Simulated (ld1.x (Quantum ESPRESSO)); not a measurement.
**Iodine: generating and testing a TM potential**

Aim: build the potential from the settings below, then test how well it stands in for the atom: other configurations, scattering, ghost states and the plane-wave cutoff that it needs.

The numbers are computed with ld1.x (Quantum ESPRESSO) 7.5 (LDA (PZ), scalar-relativistic, spin-unpolarised reference atom).

### 1 The design

Typed settings, in words:

| Item | Value |
| --- | --- |
| element | iodine (I, Z = 53) |
| type | norm-conserving Troullier–Martins (Kleinman–Bylander form) |
| frozen core | [Kr] 4d10 |
| valence charge | 7 |
| reference configuration | 5s2 5p5 |
| partial waves | 5s (bound): rc 1.45 bohr; 5p (bound): rc 2.00 bohr; 5d channel at 0.3 Ry: rc 1.55 bohr |
| local potential | all-electron potential smoothed inside 1.40 bohr (lloc = -1) |
| core correction | a·sin(br)/r model core, default radius (core density twice the valence density) |

### 2 Generation

I.in reads:

```
 &input
   title='I', zed=53., rel=1, dft='PZ', iswitch=3,
   config='[Kr] 4d10 5s2 5p5 5d-2',
   nld=3, rlderiv=2.20, eminld=-3.0, emaxld=5.0, deld=0.02
 /
 &inputp
   pseudotype=2, tm=.true., lloc=-1, rcloc=1.40,
   nlcc=.true.,
   file_pseudopw='I.UPF', file_wfcaegen='ae.wfc', file_wfcncgen='nc.wfc', file_beta='beta', file_chi='chi'
 /
3
5S  1  0   2.00   0.00  1.45  1.45  0.0
5P  2  1   5.00   0.00  2.00  2.00  0.0
5D  3  2  -2.00   0.30  1.55  1.55  0.0
 &test
   configts(1)='5s2 5p5'
 /
```

Started as:

```sh
ld1.x < I.in > I.out
```

What the program wrote to I.out (without the banner and most projector matrices):

```text
     Program LD1 v.7.5
     --------------------------- All-electron run ----------------------------

     I
     scalar relativistic calculation

     atomic number is 53.00
     dft =PZ   lsd =0 sic =0 latt =0  beta=0.20 tr2=1.0E-14
     Exchange-correlation= PZ
                           (   1   1   0   0   0   0   0)
     mesh =1247 r(mesh) =  99.95380 a.u. xmin = -7.00 dx = 0.01250
     1 Ry =  13.60569312 eV, c = 137.03599908

     n l     nl                  e(Ry)          e(Ha)          e(eV)
     1 0     1S 1( 2.00)     -2421.6599     -1210.8300    -32948.3621
     2 0     2S 1( 2.00)      -374.2278      -187.1139     -5091.6285
     2 1     2P 1( 6.00)      -336.0717      -168.0359     -4572.4890
     3 0     3S 1( 2.00)       -75.4949       -37.7475     -1027.1607
     3 1     3P 1( 6.00)       -63.1292       -31.5646      -858.9169
     4 0     4S 1( 2.00)       -13.2413        -6.6207      -180.1577
     4 1     4P 1( 6.00)        -9.3589        -4.6795      -127.3344
     3 2     3D 1(10.00)       -44.5566       -22.2783      -606.2241
     4 2     4D 1(10.00)        -3.6991        -1.8496       -50.3295
     5 0     5S 1( 2.00)        -1.2976        -0.6488       -17.6544
     5 1     5P 1( 5.00)        -0.5325        -0.2662        -7.2444

     final scf error:  6.1E-15 reached in  34 iterations

     Etot =  -14221.224453 Ry,   -7110.612226 Ha, -193489.615737 eV

     Ekin =   14923.933852 Ry,    7461.966926 Ha,  203050.464179 eV
     Encl =  -34421.942974 Ry,  -17210.971487 Ha, -468334.392805 eV
     Eh   =    5627.148024 Ry,    2813.574012 Ha,   76561.249176 eV
     Exc  =    -350.363355 Ry,    -175.181677 Ha,   -4766.936287 eV

     normalization and overlap integrals

     s(1S/1S) =  1.000000  <r> =   0.0272  <r2> =    0.0010  r(max) =   0.0175
     s(2S/2S) =  1.000000  <r> =   0.1173  <r2> =    0.0162  r(max) =   0.0995
     s(2P/2P) =  1.000000  <r> =   0.1025  <r2> =    0.0128  r(max) =   0.0794
     s(3S/3S) =  1.000000  <r> =   0.3146  <r2> =    0.1131  r(max) =   0.2843
     s(3P/3P) =  1.000000  <r> =   0.3125  <r2> =    0.1133  r(max) =   0.2807
     s(4S/4S) =  1.000000  <r> =   0.7401  <r2> =    0.6192  r(max) =   0.6820
     s(4P/4P) =  1.000000  <r> =   0.7923  <r2> =    0.7159  r(max) =   0.7169
     s(3D/3D) =  1.000000  <r> =   0.2888  <r2> =    0.0987  r(max) =   0.2327
     s(4D/4D) =  1.000000  <r> =   0.9224  <r2> =    0.9974  r(max) =   0.7825
     s(5S/5S) =  1.000000  <r> =   1.9577  <r2> =    4.3509  r(max) =   1.6984
     s(5P/5P) =  1.000000  <r> =   2.4701  <r2> =    7.0649  r(max) =   2.0233

     ------------------------ End of All-electron run ------------------------

     --------------------- Generating NC pseudopotential ---------------------

      Generating local potential from pseudized AE potential:
      Matching radius rcloc =   1.4000

      Local pseudo, rcloc= 1.391 Estimated cut-off energy=    12.91 Ry

      Computing core charge for nlcc:

       r > 1.41 : true rho core
       r < 1.41 : rho core = a sin(br)/r    a=   7.59  b=   1.92

      Integrated core pseudo-charge :   7.10

      Wfc   5S  rcut= 1.462  Using Troullier-Martins method

      Wfc   5P  rcut= 2.023  Using Troullier-Martins method

      Wfc   5D  rcut= 1.537  Using Troullier-Martins method

     ------------------- End of pseudopotential generation -------------------

     [... the all-electron block is printed once more ...]


     Computing logarithmic derivative in   2.19455
     Computing logarithmic derivative in   2.19455
     Computing the partial wave expansion
     R is outside the sphere for l=    0 j= 0.00
     R is outside the sphere for l=    1 j= 0.00
     R is outside the sphere for l=    2 j= 0.00

     ---------------------- Testing the pseudopotential ----------------------

     I
     scalar relativistic calculation

     atomic number is 53.00   valence charge is  7.00
     dft =PZ   lsd =0 sic =0 latt =0  beta=0.20 tr2=1.0E-14
     mesh =1247 r(mesh) =  99.95380 xmin = -7.00 dx = 0.01250

     n l     nl             e AE (Ry)        e PS (Ry)    De AE-PS (Ry)
     1 0     5S   1( 2.00)       -1.29757       -1.29757       -0.00000
     2 1     5P   1( 5.00)       -0.53245       -0.53246        0.00000

     eps = 2.0E-15  iter =  4

     Etot =  -14221.224453 Ry,   -7110.612226 Ha, -193489.615737 eV
     Etotps =   -32.210128 Ry,     -16.105064 Ha,    -438.241111 eV

     Ekin =       6.258139 Ry,       3.129069 Ha,      85.146313 eV
     Encl =     -49.413023 Ry,     -24.706512 Ha,    -672.298433 eV
     Ehrt =      19.014073 Ry,       9.507037 Ha,     258.699644 eV
     Ecxc =     -14.401150 Ry,      -7.200575 Ha,    -195.937621 eV
     (Ecc =      -8.885110 Ry,      -4.442555 Ha,    -120.888084 eV)
     Epseu=       6.331834 Ry,       3.165917 Ha,      86.148986 eV

     ---------------------- End of pseudopotential test ----------------------
```

Run time: 3.7 s. Hardware: 1 thread, shared host. (Generation and the later configuration tests together.)

Partial waves on a coarse radial grid (AE all-electron, PS pseudo):

```tsv
r (bohr)	5s AE	5s PS
0.100	-0.1500	0.0430
0.200	0.2492	0.0846
0.300	0.1811	0.1235
0.400	-0.1331	0.1587
0.500	-0.3661	0.1904
0.600	-0.4241	0.2202
0.700	-0.3372	0.2512
0.800	-0.1662	0.2881
0.900	0.0362	0.3359
1.000	0.2350	0.3996
1.100	0.4109	0.4807
1.200	0.5550	0.5746
1.300	0.6655	0.6680
1.400	0.7443	0.7444
1.500	0.7951	0.7951
1.600	0.8220	0.8220
1.700	0.8297	0.8297
1.800	0.8219	0.8219
1.900	0.8025	0.8025
2.000	0.7743	0.7743
2.100	0.7400	0.7400
2.200	0.7016	0.7016
2.300	0.6608	0.6608
2.400	0.6189	0.6189
2.500	0.5768	0.5768
2.600	0.5354	0.5354
```

(Continued in part 2 of 2.)
